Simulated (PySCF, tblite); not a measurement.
**C4H16GeSi2: geometry, infrared bands and NMR shifts**

What infrared bands and NMR shifts should C4H16GeSi2 (`C[C@@H]([SiH3])[Ge@H]([CH3])[CH2][SiH3]`) show?

The runs use tblite 0.8.0 and PySCF 2.14.0, with density-fitted response routines of our own; the level of theory stands in each step. All values are computed, except where a source is named. Atoms count from 0, in the outputs and in this text.

## 1. Starting geometry

23 atoms, charge 0, multiplicity 1; geometry from: force field or distance geometry start.

Bonds of the start (Å): C0–C1 1.51, C1–Si2 1.88, C1–Ge3 1.96, Ge3–C4 1.96, Ge3–C5 1.94, C5–Si6 1.87, C0–H7 1.12, C0–H8 1.11, C0–H9 1.12, C1–H10 1.10, Si2–H11 1.47, Si2–H12 1.48, Si2–H13 1.46, Ge3–H14 1.54, C4–H15 1.11, C4–H16 1.11, C4–H17 1.11, C5–H18 1.12, C5–H19 1.11, Si6–H20 1.47, Si6–H21 1.47, Si6–H22 1.47.

## 2. Optimising the geometry with GFN2-xTB

What the job is given:

```
{"job": {"kind": "relax", "xc": "GFN2-xTB", "basis": "xTB"}, "charge": 0, "multiplicity": 1}
C     -2.249800     0.125600    -1.141200
C     -0.997200     0.613200    -0.448200
Si    -1.353800     1.095500     1.336400
Ge     0.375200    -0.780200    -0.481500
C     -0.275200    -2.410000     0.392000
C      1.997300    -0.208900     0.424300
Si     2.655700     1.349600    -0.378100
H     -3.007900     0.947100    -1.160200
H     -2.019400    -0.161700    -2.186200
H     -2.695800    -0.750800    -0.611200
H     -0.602900     1.497400    -0.974000
H     -1.862300    -0.069500     2.081000
H     -2.394900     2.152700     1.350300
H     -0.139000     1.615400     1.967200
H      0.710800    -1.101300    -1.948400
H     -0.518600    -2.194300     1.457900
H     -1.182200    -2.763900    -0.136000
H      0.510500    -3.195000     0.335800
H      1.786800    -0.009500     1.503000
H      2.771300    -1.006900     0.354300
H      3.922600     1.730200     0.265500
H      2.873500     1.107500    -1.806700
H      1.690700     2.444700    -0.186000
```

The run is started by

```console
$ OMP_NUM_THREADS=1 python probes_run.py task.json out
```

This one command runs all jobs of the session in turn.

**Question.** This job is followed by: GFN2-xTB harmonic vibrations, gas phase; GIAO PBE0/pcSseg-1 NMR shielding, non-relativistic, gas phase. What will the session give for the following? strongest single infrared mode (GFN2-xTB); zero-point energy (GFN2-xTB); ¹³C shifts against TMS (PBE0/pcSseg-1); ¹H shifts against TMS (PBE0/pcSseg-1, means over atoms taken as alike); ²⁹Si shifts against TMS (PBE0/pcSseg-1); ⁷³Ge shifts against GeMe4 (PBE0/pcSseg-1); surface potential, least and greatest.

The runs gave:

| quantity | value |
| --- | --- |
| strongest single infrared mode (GFN2-xTB) | 2228 cm⁻¹, 673 km/mol |
| zero-point energy (GFN2-xTB) | 107.6 kcal/mol |
| ¹³C shifts against TMS (PBE0/pcSseg-1) | 15.7, 3.0, -4.8, -7.8 ppm |
| ¹H shifts against TMS (PBE0/pcSseg-1, means over atoms taken as alike) | 4.42, 3.98, 3.87, 1.35, 0.58, 0.26, -0.05, -0.11 ppm |
| ²⁹Si shifts against TMS (PBE0/pcSseg-1) | -69.9, -75.2 ppm |
| ⁷³Ge shifts against GeMe4 (PBE0/pcSseg-1) | -32 ppm |
| surface potential, least and greatest | -0.14 V and 0.85 V |

**Reading.** Relaxing lowered the energy by 0.187 eV in 57 steps; the close pair that moved most is C1–Ge3, from 1.956 to 1.999 Å. All 63 modes are real, so the xTB geometry is a minimum. GFN2-xTB is a fitted tight-binding method: band positions and strengths are rough. Its intensities can rank the bands wrongly. At PBE0/pcSseg-1: Shielding is most anisotropic at Ge3 (span 153 ppm, paramagnetic term -1396 ppm). Spin-orbit coupling is left out, which matters for shieldings and couplings at and beside the heavy atoms.

Wall-clock times with 23 atoms in the input: PBE0/pcSseg-1 NMR shielding in PySCF, 68 s, on one thread of Arm Neoverse V1. The times give a sense of scale. The hosts were shared, so the times are rough.
